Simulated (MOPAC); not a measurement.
**C2H5Cl2InN (SMILES [CH2][N](C)[In]([Cl])[Cl]): PM6-D3H4**

What is the vertical ionisation energy of C2H5Cl2InN at PM6-D3H4? 

The results are computed with MOPAC 23.2.5.

14 further runs of the same task are left out: 14 set aside as unsound or not needed.

## (1) The structure to begin with

C2H5Cl2InN: 11 atoms, total charge 0, spin state doublet. As SMILES, `[CH2][N](C)[In]([Cl])[Cl]`. Geometry: optimised at PM6-D3H4. This is one conformer, not always the lowest.

Bond lengths: C1–N2 1.290 Å, N2–C3 1.471 Å, N2–In4 2.291 Å, In4–Cl5 2.382 Å, In4–Cl6 2.384 Å, C1–H7 1.111 Å, C1–H8 1.101 Å, C3–H9 1.123 Å, C3–H10 1.132 Å, C3–H11 1.116 Å. Some angles: C1–N2–C3 121.7°, C1–N2–In4 122.9°, C3–N2–In4 115.3°, N2–In4–Cl5 91.6°, N2–In4–Cl6 92.6°, Cl5–In4–Cl6 110.8°, N2–C1–H7 118.9°, N2–C1–H8 125.4°, N2–C3–H9 108.1°, N2–C3–H10 107.5°.

## (2) The harmonic vibrations at PM6-D3H4

The input, job.mop:

```
THERMO(200,600,200) FORCE UHF PM6-D3H4 AUX(PRECISION=6) THREADS=1


C -0.498646 1 -1.233012 1 0.645708 1
N 0.049326 1 -0.126676 1 0.272146 1
C 1.337208 1 -0.102671 1 -0.438440 1
In -0.962786 1 1.912154 1 0.529686 1
Cl -0.616840 1 2.449527 1 -1.765127 1
Cl -3.109184 1 0.925966 1 0.853864 1
H -1.484068 1 -1.198867 1 1.158680 1
H -0.076173 1 -2.238111 1 0.492576 1
H 2.032908 1 0.577241 1 0.122664 1
H 1.152751 1 0.347165 1 -1.460264 1
H 1.810849 1 -1.106340 1 -0.560304 1
```

On the command line:

```sh
mopac job.mop
```

job.out:

```text
MOPAC v23.2.5
PM6-D3H4 CALCULATION RESULTS
[...]
           Empirical Formula: C2 H5 N In Cl2  =    11 atoms
      MOLECULAR POINT GROUP   :   C1
[...]
 DIPOLE           X         Y         Z       TOTAL
 POINT-CHG.    -1.482     4.852    -5.766     7.680
 HYBRID        -0.854     0.831     1.105     1.625
 SUM           -2.336     5.682    -4.661     7.712
          GRADIENT NORM =   0.07695
[...]
          ZERO POINT ENERGY      41.931 KCAL/MOL
[...]
 FREQUENCY            20.40         N  2 -- C  3         +16.9% (999.0%)      0.0%
[...]
 FREQUENCY            73.95         C  3 -- H  9         +18.1% (565.6%)     59.5%
[...]
 FREQUENCY          2627.58         C  1 -- H  7         +59.9% ( 80.8%)     99.3%
[...]
 FREQUENCY          2642.43         C  3 -- H 11         +53.6% ( 76.4%)     98.9%
[...]
 FREQUENCY          2742.28         C  1 -- H  8         +62.6% ( 77.8%)     97.9%
[...]
 FREQUENCY          2813.39         C  3 -- H 11         +37.9% ( 57.9%)     98.0%
[...]
   TEMP. (K)   PARTITION FUNCTION   H.O.F.    ENTHALPY  HEAT CAPACITY ENTROPY
                                   KCAL/MOL   CAL/MOLE    CAL/K/MOL  CAL/K/MOL
 298.00  VIB.     0.2434D+04                  3992.3896    21.9885    28.8920
         ROT.     0.7309D+06                   888.2803     2.9808    29.8122
         INT.     0.1779D+10                  4880.6699    24.9693    58.7042
         TRA.     0.3346D+28                  1480.4672     4.9680    42.1829
         TOT.                      -55.422    6361.1371    29.9373   100.8870
 200.00  VIB.     0.2285D+03                  2054.7836    17.4601    21.0673
         ROT.     0.4019D+06                   596.1613     2.9808    28.6235
[...]
           FORCE CONSTANT IN CARTESIAN COORDINATES (Millidynes/A)
    ATOM   CHEMICAL       X               Y               Z
   NUMBER   SYMBOL  FORCE CONSTANT  FORCE CONSTANT  FORCE CONSTANT
      1       C       13.482809        6.598785        2.263602
      2       N       14.257786        7.152511        1.616541
      3       C        6.546208        7.122052        5.886801
      4      In        2.854377        2.225752        2.063300
      5      Cl        0.833376        0.409322        1.546715
      6      Cl        1.565667        0.862268        0.357127
      7       H        1.675297        3.132332        0.387405
      8       H        1.990636        2.877775        0.378575
      9       H        2.034736        0.726828        2.637999
     10       H        1.593274        0.751603        2.992555
[...]
 * JOB ENDED NORMALLY *
[...]
```

It took 0.87 s on 1 thread of Arm Neoverse N1, shared host.

## (3) The singlet cation: the energy at PM6-D3H4

The input, c2h5cl2inn.mop:

```
1SCF DISP CHARGE=1 PM6-D3H4 AUX(PRECISION=6) T=10M THREADS=1
C2H5Cl2InN energy

C     -0.498646 1    -1.233012 1     0.645708 1
N      0.049326 1    -0.126676 1     0.272146 1
C      1.337208 1    -0.102671 1    -0.438440 1
In    -0.962786 1     1.912154 1     0.529686 1
Cl    -0.616840 1     2.449527 1    -1.765127 1
Cl    -3.109184 1     0.925966 1     0.853864 1
H     -1.484068 1    -1.198867 1     1.158680 1
H     -0.076173 1    -2.238111 1     0.492576 1
H      2.032908 1     0.577241 1     0.122664 1
H      1.152751 1     0.347165 1    -1.460264 1
H      1.810849 1    -1.106340 1    -0.560304 1
```

On the command line:

```sh
mopac c2h5cl2inn.mop
```

c2h5cl2inn.out:

```text
MOPAC v23.2.5
PM6-D3H4 CALCULATION RESULTS
[...]
           Empirical Formula: C2 H5 N In Cl2  =    11 atoms
      MOLECULAR POINT GROUP   :   C1
[...]
     SCF FIELD WAS ACHIEVED
[...]
                              SUM =        161.25950 KCAL/MOL = FINAL HEAT OF FORMATION
          TOTAL ENERGY            =      -1049.25191 EV
          ELECTRONIC ENERGY       =      -3528.48506 EV
          CORE-CORE REPULSION     =       2479.23315 EV
          COSMO AREA              =        163.24 SQUARE ANGSTROMS
          COSMO VOLUME            =        164.58 CUBIC ANGSTROMS
          IONIZATION POTENTIAL    =         15.314086 EV
          HOMO LUMO ENERGIES (EV) =        -15.314 -8.029
          NO. OF FILLED LEVELS    =         17
          MOLECULAR WEIGHT        =        228.7942         POINT GROUP:  C1
[...]
                             CARTESIAN COORDINATES
   1    C       -0.498646000    -1.233012000     0.645708000
   2    N        0.049326000    -0.126676000     0.272146000
   3    C        1.337208000    -0.102671000    -0.438440000
   4   In       -0.962786000     1.912154000     0.529686000
   5   Cl       -0.616840000     2.449527000    -1.765127000
   6   Cl       -3.109184000     0.925966000     0.853864000
   7    H       -1.484068000    -1.198867000     1.158680000
   8    H       -0.076173000    -2.238111000     0.492576000
   9    H        2.032908000     0.577241000     0.122664000
  10    H        1.152751000     0.347165000    -1.460264000
  11    H        1.810849000    -1.106340000    -0.560304000
           Empirical Formula: C2 H5 N In Cl2  =    11 atoms
[...]
              NET ATOMIC CHARGES AND DIPOLE CONTRIBUTIONS
  ATOM NO.   TYPE          CHARGE      No. of ELECS.   s-Pop       p-Pop       d-Pop
    1          C          -0.057918        4.0579     1.15710     2.90081
    2          N          -0.149596        5.1496     1.55595     3.59364
    3          C          -0.386527        4.3865     1.11131     3.27521
    4         In           0.860979        2.1390     0.91818     1.22084
    5         Cl          -0.140456        7.1405     1.99770     5.14131     0.00144
    6         Cl          -0.150612        7.1506     1.99773     5.15140     0.00148
    7          H           0.210093        0.7899     0.78991
    8          H           0.206112        0.7939     0.79389
    9          H           0.192364        0.8076     0.80764
   10          H           0.215512        0.7845     0.78449
   11          H           0.200050        0.8000     0.79995
 DIPOLE           X         Y         Z       TOTAL
 POINT-CHG.     4.338    -4.057     2.197     6.333
 HYBRID         0.785     0.361     0.950     1.285
 SUM            5.124    -3.695     3.147     7.058
[...]
 * JOB ENDED NORMALLY *
[...]
```

Wall time 0.04 s (1 thread of Arm Neoverse N1, shared host).

## (4) Outcome

Level: PM6-D3H4.

```
                                          quantity           value
                run 2, PM6-D3H4: heat of formation  -55.4 kcal/mol
       run 2, PM6-D3H4: lowest harmonic wavenumber         20 cm⁻¹
      run 2, PM6-D3H4: highest harmonic wavenumber       2813 cm⁻¹
                run 2, PM6-D3H4: zero-point energy    175.4 kJ/mol
                      singlet cation: total energy    -38.55930 Eh
                       singlet cation: HOMO energy       -15.31 eV
                       singlet cation: LUMO energy        -8.03 eV
                     singlet cation: HOMO–LUMO gap         7.29 eV
                 singlet cation: dispersion energy    -4.68 kJ/mol
                 singlet cation: heat of formation  161.3 kcal/mol
vertical ionisation energy (to the singlet cation)        9.396 eV
```

What this shows: The vertical ionisation energy comes to 9.40 eV (217 kcal/mol). Only the singlet of the ionised species was computed; a triplet could lie lower. All 27 modes (run 2, PM6-D3H4) are real, though the softest (20 cm⁻¹) is within numerical noise.
